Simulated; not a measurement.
# YTmO3: one candidate of a structure search, part 2 of 3

Aim: relax a trial structure of YTmO3 and see where it ends.

DFT PBE, scalar-relativistic, plane waves, PAW; 4f electrons in the core of a trivalent norm-conserving potential. Earlier steps stand in the parts before.

### Step 3. Rough relaxation on the coarse mesh

Contents of input.yaml:

```yaml
crystal:
  lattice:
    - [3.9439791, 0.0, 0.0]
    - [0.0, 3.9439791, 0.0]
    - [0.0, 0.0, 3.9439791]
  atoms:
    - { symbol: "Y", position: [0.5, 0.5, 0.5] }
    - { symbol: Tm, position: [0.0, 0.0, 0.0] }
    - { symbol: O, position: [0.5, 0.0, 0.0] }
    - { symbol: O, position: [0.0, 0.5, 0.0] }
    - { symbol: O, position: [0.0, 0.0, 0.5] }
basis:
  ecutwfc: 690
kpoints:
  mp_grid: { grid: [4, 4, 4] }
hamiltonian:
  xc: pbe
  pseudopotentials:
    kind: paw
    paw: { Tm: "pseudopotentials/pbe/nc/lanthanide_3plus/Tm.nc.paw" }
scf:
  occupations: { method: gaussian, width: 0.1 }
  lower_state_search: "off"
output:
  forces: true
  stress: true
  eigenvalues: true
relax:
  adjacent_minimum: "off"
  f_tol: 0.04
  max_steps: 70
  cell: { stress_tol: 0.4 }
```

On the command line:

```bash
dft run input.yaml --threads 1 --pin off --max-ram 2560MiB --backend cpu --events-out ev --progress --plain --runs-dir out
```

What it wrote:

```text
Warning: RAYON_NUM_THREADS=1 ignored (pool sized by the plan → 1); use --threads N
Tm: read from a norm-conserving record beside PAW files; such a site has no one-centre terms, and under a hybrid no exact exchange with its core (scaled_semilocal), whatever hamiltonian.pseudopotentials.frozen_core_exchange says
Engine: dft, aarch64-unknown-linux-gnu
Pseudopotentials: kind: paw
Pseudopotential: Y, paw, valence charge 11, recommended cutoff 420 eV (normal), Y.paw
Pseudopotential: Tm, nc, valence charge 11, recommended cutoff 680.284656 eV (normal), <dir>
Pseudopotential: O, paw, valence charge 6, recommended cutoff 420 eV (normal), O.paw
Functional definition: PBE
  parameter kappa = 0.804
  parameter beta = 0.06672455060314922
  exchange = pbe_x(kappa = kappa, mu = beta*pi^2/3)
  correlation = pbe_c(beta = beta)
Crystal: 5 atoms, lattice volume = 61.348 Å³
Basis set: ecut = 690 eV, 2517 PW (Γ), exchange–correlation on 72×72×72 points (8 copies of the dense FFT grid, shifted against one another)
Bands: 25, of which v1, the nominal top of the filled ones, is band 20 counted from 1 (19 counted from 0)
Symmetry: 48 space group operations
Space group: Pm-3m (ITA 221), of the structure as read, at distance tolerance 3.9e-5 Å
k-points: 10 of 64
Non-local potential: Y, projectors of the file, l = 0: 3, l = 1: 2, l = 2: 2, l = 3: 1
Non-local potential: Tm, projectors of the file, l = 0: 2, l = 1: 2, l = 2: 2, l = 3: 1
Non-local potential: O, projectors of the file, l = 0: 2, l = 1: 2, l = 2: 1
PAW form: soft (Blöchl's): semilocal exchange-correlation on the pseudo side does not see the compensation charge
PAW one-centre angular grid: Y, 590 points (default); XC on 64 Gauss nodes
PAW one-centre angular grid: O, 110 points (default); XC on 64 Gauss nodes
Initial density: superposition of atomic densities (chi_scale 0.1, normalization cell, long waves kept (reshape's long-wave potential 0.00 eV rms))
Initial wavefunctions: pseudopotential atomic-orbital guess
Functional: x = pbe(κ = 0.804, μ = 0.2195149727645171), c = pbe(β = 0.06672455060314922)
SCF iter   1: F=—  HF=-6805.573957 eV  |F-HF|=—  |Δ(HF+E_count)|=         —  Δρ=6.86e-2  dr2=4.20e0  ethr=3.10e-3  ⟨swp⟩=5.1  Hψ=1059  notcnv=0
preconditioner: auto → Resta (q_TF=auto, 2.541 Å⁻¹)  ε∞=3.9  [insulator: Δε(μ)=3.469 eV  Ē_g=16.783 eV  σ=0.100 eV  W_gap=1.00  n_scr=18 (ndim 8)  ℏωp=28.4 eV  f_vac=0.000  D(μ)=0.00/eV (n_scr^D=0)  ε∞_Penn≈3.9]
SCF iter   2: F=—  HF=-6804.482443 eV  |F-HF|=—  |Δ(HF+E_count)|=    1.09e0  Δρ=4.00e-2  dr2=1.13e0  ethr=3.10e-3  ⟨swp⟩=2.3  Hψ=502  notcnv=0  defer=9
SCF iter   3: F=—  HF=-6804.129523 eV  |F-HF|=—  |Δ(HF+E_count)|=   3.53e-1  Δρ=1.87e-2  dr2=2.40e-1  ethr=2.84e-3  ⟨swp⟩=2.1  Hψ=401  notcnv=0  defer=9
SCF iter   4: F=—  HF=-6804.077828 eV  |F-HF|=—  |Δ(HF+E_count)|=   5.17e-2  Δρ=3.59e-3  dr2=4.01e-3  ethr=6.01e-4  ⟨swp⟩=2.0  Hψ=439  notcnv=0  defer=10
SCF iter   5: F=—  HF=-6804.079806 eV  |F-HF|=—  |Δ(HF+E_count)|=   1.98e-3  Δρ=1.20e-3  dr2=1.25e-3  ethr=1.00e-5  ⟨swp⟩=2.0  Hψ=430  notcnv=0  defer=10
SCF iter   6: F=—  HF=-6804.079647 eV  |F-HF|=—  |Δ(HF+E_count)|=   1.59e-4  Δρ=3.44e-4  dr2=9.74e-5  ethr=3.13e-6  ⟨swp⟩=2.0  Hψ=302  notcnv=0  defer=10
SCF iter   7: F=—  HF=-6804.079790 eV  |F-HF|=—  |Δ(HF+E_count)|=   1.43e-4  Δρ=3.68e-5  dr2=6.40e-7  ethr=2.43e-7  ⟨swp⟩=2.2  Hψ=354  notcnv=0  defer=10
SCF iter   8: F=-6804.079791 eV  HF=-6804.079791 eV  |F-HF|=1.09e-8  |Δ(HF+E_count)|=   8.21e-7  Δρ=5.32e-6  dr2=1.11e-8  ethr=2.50e-10  ⟨swp⟩=9.6  Hψ=1209  notcnv=0
SCF 1 converged in 8 iterations: F = -6804.079791 eV  dr2 = 1.11e-8
relax step   1: F+E_penalty+E_count = -6804.07979065 eV  Δ(F+E_penalty+E_count) = +0.000e0 eV  max|allowed force component| = 1.178e-29 eV/Å  Δτ_max = 0.0000 Å  P = +40.878 GPa  Ω = 61.348 Å³  (8 SCF iters, dr2 threshold 1.00e-7 eV, accepted)
Crystal: 5 atoms, lattice volume = 70.765 Å³
Basis set: ecut = 690 eV, 2945 PW (Γ), exchange–correlation on 72×72×72 points (8 copies of the dense FFT grid, shifted against one another)
Initial density: handed on by an earlier stage of this run
Initial wavefunctions: those handed on with the density
iter 1 solved again at ethr=1.02e-3 eV; its pass at ethr=3.10e-3 eV (dr2=4.09e-1 eV) is discarded
SCF iter   1: F=—  HF=-6805.488226 eV  |F-HF|=—  |Δ(HF+E_count)|=         —  Δρ=2.21e-2  dr2=4.06e-1  ethr=1.02e-3  ⟨swp⟩=1.0  Hψ=1341  notcnv=0
preconditioner: auto → Resta (q_TF=auto, 2.481 Å⁻¹)  ε∞=4.4  [insulator: Δε(μ)=1.050 eV  Ē_g=14.314 eV  σ=0.100 eV  W_gap=1.00  n_scr=18 (ndim 8)  ℏωp=26.5 eV  f_vac=0.000  D(μ)=0.00/eV (n_scr^D=0)  ε∞_Penn≈4.4]
SCF iter   2: F=—  HF=-6805.408868 eV  |F-HF|=—  |Δ(HF+E_count)|=   7.94e-2  Δρ=8.14e-3  dr2=8.44e-2  ethr=1.02e-3  ⟨swp⟩=2.5  Hψ=392  notcnv=0
SCF iter   3: F=—  HF=-6805.385210 eV  |F-HF|=—  |Δ(HF+E_count)|=   2.37e-2  Δρ=2.42e-3  dr2=8.92e-3  ethr=2.11e-4  ⟨swp⟩=2.8  Hψ=409  notcnv=0
SCF iter   4: F=—  HF=-6805.382854 eV  |F-HF|=—  |Δ(HF+E_count)|=   2.36e-3  Δρ=3.95e-4  dr2=1.30e-4  ethr=2.23e-5  ⟨swp⟩=2.4  Hψ=419  notcnv=0
SCF iter   5: F=—  HF=-6805.383130 eV  |F-HF|=—  |Δ(HF+E_count)|=   2.76e-4  Δρ=6.75e-5  dr2=2.97e-6  ethr=3.24e-7  ⟨swp⟩=2.0  Hψ=354  notcnv=0
SCF iter   6: F=-6805.383133 eV  HF=-6805.383132 eV  |F-HF|=9.74e-8  |Δ(HF+E_count)|=   2.24e-6  Δρ=1.45e-5  dr2=1.08e-7  ethr=1.25e-9  ⟨swp⟩=7.1  Hψ=1185  notcnv=0
SCF 2 converged in 6 iterations: F = -6805.383133 eV  dr2 = 1.08e-7
relax step   2: F+E_penalty+E_count = -6805.38313254 eV  Δ(F+E_penalty+E_count) = -1.303e0 eV  max|allowed force component| = 5.200e-30 eV/Å  Δτ_max = 0.0000 Å  P = +7.532 GPa  Ω = 70.765 Å³  energy of the carried Pulay correction = -9.018e-3 eV  (6 SCF iters, dr2 threshold 5.00e-7 eV, accepted)
Crystal: 5 atoms, lattice volume = 73.303 Å³
Basis set: ecut = 690 eV, 2969 PW (Γ), exchange–correlation on 72×72×72 points (8 copies of the dense FFT grid, shifted against one another)
iter 1 solved again at ethr=4.47e-5 eV; its pass at ethr=3.10e-3 eV (dr2=1.79e-2 eV) is discarded
SCF iter   1: F=—  HF=-6805.457720 eV  |F-HF|=—  |Δ(HF+E_count)|=         —  Δρ=4.33e-3  dr2=1.71e-2  ethr=4.47e-5  ⟨swp⟩=1.0  Hψ=1308  notcnv=0
preconditioner: auto → Resta (q_TF=auto, 2.466 Å⁻¹)  ε∞=4.2  [insulator: Δε(μ)=1.552 eV  Ē_g=14.461 eV  σ=0.100 eV  W_gap=1.00  n_scr=18 (ndim 8)  ℏωp=26.0 eV  f_vac=0.000  D(μ)=0.00/eV (n_scr^D=0)  ε∞_Penn≈4.2]
SCF iter   2: F=—  HF=-6805.453954 eV  |F-HF|=—  |Δ(HF+E_count)|=   3.77e-3  Δρ=2.01e-3  dr2=3.10e-3  ethr=4.29e-5  ⟨swp⟩=2.0  Hψ=343  notcnv=0
SCF iter   3: F=—  HF=-6805.453176 eV  |F-HF|=—  |Δ(HF+E_count)|=   7.79e-4  Δρ=9.43e-4  dr2=1.09e-3  ethr=7.76e-6  ⟨swp⟩=2.1  Hψ=334  notcnv=0
SCF iter   4: F=—  HF=-6805.452858 eV  |F-HF|=—  |Δ(HF+E_count)|=   3.18e-4  Δρ=1.75e-4  dr2=1.44e-5  ethr=2.72e-6  ⟨swp⟩=2.3  Hψ=394  notcnv=0
SCF iter   5: F=—  HF=-6805.453183 eV  |F-HF|=—  |Δ(HF+E_count)|=   3.26e-4  Δρ=3.22e-5  dr2=6.09e-7  ethr=3.60e-8  ⟨swp⟩=2.0  Hψ=438  notcnv=0
SCF iter   6: F=-6805.453184 eV  HF=-6805.453184 eV  |F-HF|=4.44e-8  |Δ(HF+E_count)|=   1.89e-7  Δρ=7.05e-6  dr2=2.95e-8  ethr=1.25e-9  ⟨swp⟩=5.5  Hψ=1016  notcnv=0
SCF 3 converged in 6 iterations: F = -6805.453184 eV  dr2 = 2.95e-8
relax step   3: F+E_penalty+E_count = -6805.45318368 eV  Δ(F+E_penalty+E_count) = -7.005e-2 eV  max|allowed force component| = 3.984e-30 eV/Å  Δτ_max = 0.0000 Å  P = +1.761 GPa  Ω = 73.303 Å³  energy of the carried Pulay correction = -1.123e-2 eV  (6 SCF iters, dr2 threshold 5.00e-7 eV, accepted)
Crystal: 5 atoms, lattice volume = 74.114 Å³
iter 1 solved again at ethr=4.77e-6 eV; its pass at ethr=3.10e-3 eV (dr2=1.91e-3 eV) is discarded
SCF iter   1: F=—  HF=-6805.457319 eV  |F-HF|=—  |Δ(HF+E_count)|=         —  Δρ=1.28e-3  dr2=1.54e-3  ethr=4.77e-6  ⟨swp⟩=2.5  Hψ=1271  notcnv=0
preconditioner: auto → Resta (q_TF=auto, 2.462 Å⁻¹)  ε∞=4.2  [insulator: Δε(μ)=1.649 eV  Ē_g=14.474 eV  σ=0.100 eV  W_gap=1.00  n_scr=18 (ndim 8)  ℏωp=25.9 eV  f_vac=0.000  D(μ)=0.00/eV (n_scr^D=0)  ε∞_Penn≈4.2]
SCF iter   2: F=—  HF=-6805.456980 eV  |F-HF|=—  |Δ(HF+E_count)|=   3.39e-4  Δρ=6.10e-4  dr2=2.93e-4  ethr=3.84e-6  ⟨swp⟩=2.0  Hψ=346  notcnv=0
SCF iter   3: F=—  HF=-6805.457249 eV  |F-HF|=—  |Δ(HF+E_count)|=   2.68e-4  Δρ=2.92e-4  dr2=1.06e-4  ethr=7.33e-7  ⟨swp⟩=2.2  Hψ=354  notcnv=0
SCF iter   4: F=—  HF=-6805.457218 eV  |F-HF|=—  |Δ(HF+E_count)|=   3.11e-5  Δρ=5.37e-5  dr2=1.34e-6  ethr=2.65e-7  ⟨swp⟩=2.1  Hψ=393  notcnv=0
SCF iter   5: F=-6805.457218 eV  HF=-6805.457218 eV  |F-HF|=2.95e-8  |Δ(HF+E_count)|=   7.32e-7  Δρ=1.29e-5  dr2=9.16e-8  ethr=1.25e-9  ⟨swp⟩=5.3  Hψ=1118  notcnv=0
SCF 4 converged in 5 iterations: F = -6805.457218 eV  dr2 = 9.16e-8
relax step   4: F+E_penalty+E_count = -6805.45721821 eV  Δ(F+E_penalty+E_count) = -4.035e-3 eV  max|allowed force component| = 2.953e-29 eV/Å  Δτ_max = 0.0000 Å  P = +0.122 GPa  Ω = 74.114 Å³  energy of the carried Pulay correction = -1.193e-2 eV  (5 SCF iters, dr2 threshold 5.00e-7 eV, accepted)
Initial wavefunctions: pseudopotential atomic-orbital guess (no wavefunctions were taken with the density)
iter 1 solved again at ethr=1.19e-7 eV; its pass at ethr=3.10e-3 eV (dr2=4.76e-5 eV) is discarded
SCF iter   1: F=—  HF=-6805.485737 eV  |F-HF|=—  |Δ(HF+E_count)|=         —  Δρ=9.55e-4  dr2=4.23e-5  ethr=1.19e-7  ⟨swp⟩=3.0  Hψ=1801  notcnv=0
preconditioner: auto → Resta (q_TF=auto, 2.462 Å⁻¹)  ε∞=4.2  [insulator: Δε(μ)=1.685 eV  Ē_g=14.499 eV  σ=0.100 eV  W_gap=1.00  n_scr=18 (ndim 8)  ℏωp=25.9 eV  f_vac=0.000  D(μ)=0.00/eV (n_scr^D=0)  ε∞_Penn≈4.2]
SCF iter   2: F=—  HF=-6805.486560 eV  |F-HF|=—  |Δ(HF+E_count)|=   8.23e-4  Δρ=4.93e-4  dr2=1.12e-5  ethr=1.06e-7  ⟨swp⟩=2.0  Hψ=303  notcnv=0
SCF iter   3: F=—  HF=-6805.486722 eV  |F-HF|=—  |Δ(HF+E_count)|=   1.63e-4  Δρ=2.91e-5  dr2=5.20e-7  ethr=2.80e-8  ⟨swp⟩=2.2  Hψ=405  notcnv=0
SCF iter   4: F=—  HF=-6805.486724 eV  |F-HF|=—  |Δ(HF+E_count)|=   1.53e-6  Δρ=6.16e-6  dr2=1.05e-8  ethr=1.30e-9  ⟨swp⟩=2.0  Hψ=350  notcnv=0
SCF iter   5: F=-6805.486724 eV  HF=-6805.486724 eV  |F-HF|=8.80e-10  |Δ(HF+E_count)|=   1.89e-8  Δρ=1.21e-6  dr2=7.69e-10  ethr=8.00e-12  ⟨swp⟩=4.2  Hψ=888  notcnv=0
SCF 5 converged in 5 iterations: F = -6805.486724 eV  dr2 = 7.69e-10
relax step   5: F+E_penalty+E_count = -6805.48672402 eV  Δ(F+E_penalty+E_count) = -2.951e-2 eV  max|allowed force component| = 3.303e-29 eV/Å  Δτ_max = 0.0000 Å  P = +0.619 GPa  Ω = 74.114 Å³  stress off target by 6.19e-1 GPa  SCF on the basis re-selected at this cell (its energy is not comparable with the rows above)  (5 SCF iters)
basis re-selected at this cell: Δ(F+E_penalty+E_count) = -2.951e-2 eV, ΔP = +0.497 GPa vs the last step (what re-selecting the basis moved, of the pressure what is left beyond the Pulay correction that the steps carried, after the strain that the cell walked since its last selection, with what the two solves' SCF thresholds leave and, on support functions, any second-order correction that the steps lacked; it is no measure of the basis error at this ecutwfc). This SCF's stress stands 6.19e-1 GPa from its target on what of the cell is left free (relax.cell.stress_tol is 4.00e-1 GPa) and its largest allowed force component is 3.30e-29 eV/Å (relax.f_tol is 4.00e-2 eV/Å): not within both, so this SCF does not close the relaxation
Crystal: 5 atoms, lattice volume = 74.425 Å³
Basis set: ecut = 690 eV, 3071 PW (Γ), exchange–correlation on 72×72×72 points (8 copies of the dense FFT grid, shifted against one another)
iter 1 solved again at ethr=6.70e-7 eV; its pass at ethr=3.10e-3 eV (dr2=2.68e-4 eV) is discarded
SCF iter   1: F=—  HF=-6805.486788 eV  |F-HF|=—  |Δ(HF+E_count)|=         —  Δρ=4.77e-4  dr2=2.16e-4  ethr=6.70e-7  ⟨swp⟩=2.7  Hψ=1299  notcnv=0
preconditioner: auto → Resta (q_TF=auto, 2.460 Å⁻¹)  ε∞=4.2  [insulator: Δε(μ)=1.676 eV  Ē_g=14.474 eV  σ=0.100 eV  W_gap=1.00  n_scr=18 (ndim 8)  ℏωp=25.8 eV  f_vac=0.000  D(μ)=0.00/eV (n_scr^D=0)  ε∞_Penn≈4.2]
SCF iter   2: F=—  HF=-6805.487108 eV  |F-HF|=—  |Δ(HF+E_count)|=   3.21e-4  Δρ=2.32e-4  dr2=4.25e-5  ethr=5.40e-7  ⟨swp⟩=2.0  Hψ=346  notcnv=0
SCF iter   3: F=—  HF=-6805.487097 eV  |F-HF|=—  |Δ(HF+E_count)|=   1.09e-5  Δρ=1.11e-4  dr2=1.53e-5  ethr=1.06e-7  ⟨swp⟩=2.1  Hψ=346  notcnv=0
SCF iter   4: F=-6805.487093 eV  HF=-6805.487093 eV  |F-HF|=7.84e-8  |Δ(HF+E_count)|=   4.54e-6  Δρ=2.02e-5  dr2=1.93e-7  ethr=1.25e-9  ⟨swp⟩=3.5  Hψ=1159  notcnv=0
SCF 6 converged in 4 iterations: F = -6805.487093 eV  dr2 = 1.93e-7
relax step   6: F+E_penalty+E_count = -6805.48709291 eV  Δ(F+E_penalty+E_count) = -3.689e-4 eV  max|allowed force component| = 6.521e-30 eV/Å  Δτ_max = 0.0000 Å  P = +0.030 GPa  Ω = 74.425 Å³  energy of the carried Pulay correction = -2.579e-4 eV  (4 SCF iters, dr2 threshold 5.00e-7 eV, accepted)
Basis set: ecut = 690 eV, 3071 PW (Γ), exchange–correlation on 80×80×80 points (8 copies of the dense FFT grid, shifted against one another)
iter 1 solved again at ethr=2.20e-8 eV; its pass at ethr=3.10e-3 eV (dr2=8.78e-6 eV) is discarded
SCF iter   1: F=—  HF=-6805.487264 eV  |F-HF|=—  |Δ(HF+E_count)|=         —  Δρ=6.37e-5  dr2=2.37e-7  ethr=2.20e-8  ⟨swp⟩=3.3  Hψ=1861  notcnv=0
preconditioner: auto → Resta (q_TF=auto, 2.460 Å⁻¹)  ε∞=4.2  [insulator: Δε(μ)=1.690 eV  Ē_g=14.483 eV  σ=0.100 eV  W_gap=1.00  n_scr=18 (ndim 8)  ℏωp=25.8 eV  f_vac=0.000  D(μ)=0.00/eV (n_scr^D=0)  ε∞_Penn≈4.2]
SCF iter   2: F=—  HF=-6805.487279 eV  |F-HF|=—  |Δ(HF+E_count)|=   1.52e-5  Δρ=3.24e-5  dr2=8.31e-8  ethr=5.92e-10  ⟨swp⟩=2.0  Hψ=441  notcnv=0
SCF iter   3: F=—  HF=-6805.487290 eV  |F-HF|=—  |Δ(HF+E_count)|=   1.12e-5  Δρ=3.26e-6  dr2=7.35e-9  ethr=2.08e-10  ⟨swp⟩=2.9  Hψ=478  notcnv=0
SCF iter   4: F=—  HF=-6805.487290 eV  |F-HF|=—  |Δ(HF+E_count)|=   3.66e-9  Δρ=3.09e-6  dr2=5.14e-9  ethr=8.00e-12  ⟨swp⟩=4.5  Hψ=818  notcnv=0
SCF iter   5: F=-6805.487290 eV  HF=-6805.487290 eV  |F-HF|=1.17e-8  |Δ(HF+E_count)|=   1.15e-9  Δρ=1.14e-6  dr2=1.99e-10  ethr=8.00e-12  ⟨swp⟩=2.8  Hψ=862  notcnv=0
SCF 7 converged in 5 iterations: F = -6805.487290 eV  dr2 = 1.99e-10
relax step   7: F+E_penalty+E_count = -6805.48728996 eV  Δ(F+E_penalty+E_count) = -1.971e-4 eV  max|allowed force component| = 5.180e-30 eV/Å  Δτ_max = 0.0000 Å  P = +0.031 GPa  Ω = 74.425 Å³  stress off target by 3.10e-2 GPa  SCF on the basis re-selected at this cell (its energy is not comparable with the rows above)  (5 SCF iters)
basis re-selected at this cell: Δ(F+E_penalty+E_count) = -1.971e-4 eV, ΔP = +0.001 GPa vs the last step (what re-selecting the basis moved, of the pressure what is left beyond the Pulay correction that the steps carried, after the strain that the cell walked since its last selection, with what the two solves' SCF thresholds leave and, on support functions, any second-order correction that the steps lacked; it is no measure of the basis error at this ecutwfc). The dense FFT grid was sized anew with the basis: this SCF ran on 40×40×40 points, the steps before it on 36×36×36, so part of this shift can come from that change (see relax.cell in the input reference). This SCF's stress stands 3.10e-2 GPa from its target on what of the cell is left free (relax.cell.stress_tol is 4.00e-1 GPa) and its largest allowed force component is 5.18e-30 eV/Å (relax.f_tol is 4.00e-2 eV/Å): within both
SCF converged after 5 iterations
Free energy (F): -6805.487290 eV
Harris-Foulkes:  -6805.487290 eV  (|F-HF|=1.17e-8)
Internal energy: -6805.487290 eV  (E = F + TS)
E sigma→0 (E₀):  -6805.487290 eV
Fermi energy:    9.997300 eV
--- Per-component energies (eV) ---
  E_band       = -220.269870
  E_kinetic    = 1142.625908
  E_local      = -2123.343711  (includes V_loc(G=0)·N_el)
  E_nonlocal   = 175.767198
  E_hartree    = 719.606973
  E_xc         = -714.548469
  E_vxc        = -695.703610  (∫ρ·V_xc dr)
  E_paw        = -3298.417042  (= ΣΔE_a)
  E_vpaw       = -158.830860  (= ΣTr[D̂ρ^β])
  E_aug_tail   = 0.000795  (compensation charges beyond the density's cutoff)
  E_ewald      = -2707.178942
  E_smearing   = -0.000000  (= −TS)
  E_closure    = -0.000000  (closes the sum)
  Σ components = -6805.487290   (vs F -6805.487290, Δ=0.00e0)
--- Forces (eV/Å), atoms counted from 1 ---
  atom   1  Y      0.00000000     0.00000000    -0.00000000
  atom   2  Tm     0.00000000     0.00000000     0.00000000
  atom   3  O      0.00000000    -0.00000000    -0.00000000
  atom   4  O     -0.00000000     0.00000000     0.00000000
  atom   5  O      0.00000000     0.00000000    -0.00000000
  max |Σ_I F_I| component: 1.62e-29 eV/Å
--- Stress (GPa, compression-positive) ---
        0.031030      -0.000000       0.000000
       -0.000000       0.031030      -0.000000
        0.000000      -0.000000       0.031030
  P = ⅓ Tr σ = 0.0310 GPa (0.310 kbar)
--- Band table (eV; the first three rows and the last of 10) ---
  k-point 0: bands = ["-38.9382", "-34.6667", "-14.4535", "-14.4535", "-14.4535", "-12.2967", "-12.2967", "-12.2967", "-7.6184", "-7.0977", "-7.0977", "7.1474", "7.1474", "7.1474", "7.8538", "7.8538", "7.8538", "9.1513", "9.1513", "9.1513", "10.8409", "10.8409", "11.2349", "11.7215", "11.7215"]
  k-point 1: bands = ["-38.9369", "-34.6657", "-14.4845", "-14.4480", "-14.4480", "-12.6445", "-12.2953", "-12.2953", "-7.4228", "-7.0851", "-6.4241", "6.6220", "7.0117", "7.0117", "7.3074", "7.4104", "7.4104", "7.5102", "9.1019", "9.1019", "11.3929", "11.6715", "11.9181", "12.5248", "12.5248"]
  k-point 2: bands = ["-38.9356", "-34.6647", "-14.5147", "-14.4425", "-14.4425", "-12.9321", "-12.2938", "-12.2938", "-7.3388", "-7.0725", "-5.6202", "5.9427", "6.3626", "6.9082", "6.9674", "6.9674", "6.9675", "6.9675", "9.0748", "9.0748", "12.0480", "12.1578", "12.3811", "13.2981", "13.2981"]
  k-point 9: bands = ["-38.9305", "-34.6606", "-14.4871", "-14.4871", "-14.4871", "-12.9045", "-12.9045", "-12.9045", "-5.5964", "-5.5964", "-5.5964", "5.3709", "5.3709", "5.3709", "5.7429", "6.1120", "6.1120", "8.7680", "8.7680", "8.7680", "11.7498", "11.7498", "11.7498", "12.8898", "12.8898"]
--- Relaxed structure (5 steps of the walk, 5 accepted, 2 SCFs on fresh bases) ---
  F+E_penalty+E_count = -6805.48728996 eV   max|allowed force component| = 5.180e-30 eV/Å   (the final SCF, on the basis selected at the relaxed cell)
  cell:  # Å, volume = 74.4247 Å³
    - [4.20635201103056, -3.2780932595091075e-33, -2.551857176313087e-33]
    - [-4.818837215018896e-33, 4.20635201103056, 0.0]
    - [-2.551857176313087e-33, 1.2839532962581572e-34, 4.20635201103056]
  atoms:
    - { symbol: Y, position: [0.5, 0.5, 0.5] }
    - { symbol: Tm, position: [4.094779572851452e-36, -1.7803389448398186e-37, -6.476835350349889e-49] }
    - { symbol: O, position: [0.5, 4.578014429136504e-37, -6.358353374086746e-38] }
    - { symbol: O, position: [1.2335205545604185e-36, 0.5, -6.358353373990408e-38] }
    - { symbol: O, position: [1.7421888244793612e-36, -8.138692318793204e-37, 0.5] }
```

It took 27 s on 1 thread of Arm Neoverse N1, shared host; peak memory 0.36 GiB.

Step by step:

| step | E - E(step 1) (eV/cell) | largest force component (eV/Å) | pressure (GPa) | volume (Å³) |
| --- | --- | --- | --- | --- |
| 1 | 0.0000 | 0.0000 | 40.88 | 61.35 |
| 2 | -1.3033 | 0.0000 | 7.53 | 70.77 |
| 3 | -1.3734 | 0.0000 | 1.76 | 73.30 |
| 4 | -1.3774 | 0.0000 | 0.12 | 74.11 |
| 5 | -1.4069 | 0.0000 | 0.62 | 74.11 |
| 6 | -1.4073 | 0.0000 | 0.03 | 74.42 |
| 7 | -1.4075 | 0.0000 | 0.03 | 74.42 |

Step 1 is the start. Steps 5, 7 each repeat the geometry before them on a plane-wave basis chosen anew, so the energy can jump there without any move.

|  | before | after | change |
| --- | --- | --- | --- |
| a (Å) | 3.944 | 4.206 | +6.7 % |
| b (Å) | 3.944 | 4.206 | +6.7 % |
| c (Å) | 3.944 | 4.206 | +6.7 % |
| volume (Å³/atom) | 12.27 | 14.88 | +21.3 % |
| shortest distance (Å) | 1.972 | 2.103 | +6.7 % |
| space group (0.01 Å) | Pm-3m | Pm-3m | same |

Forces and stress were held to the start's 48 operations: a distortion of lower symmetry was not tested.

(Part 2 of 3 ends here.)
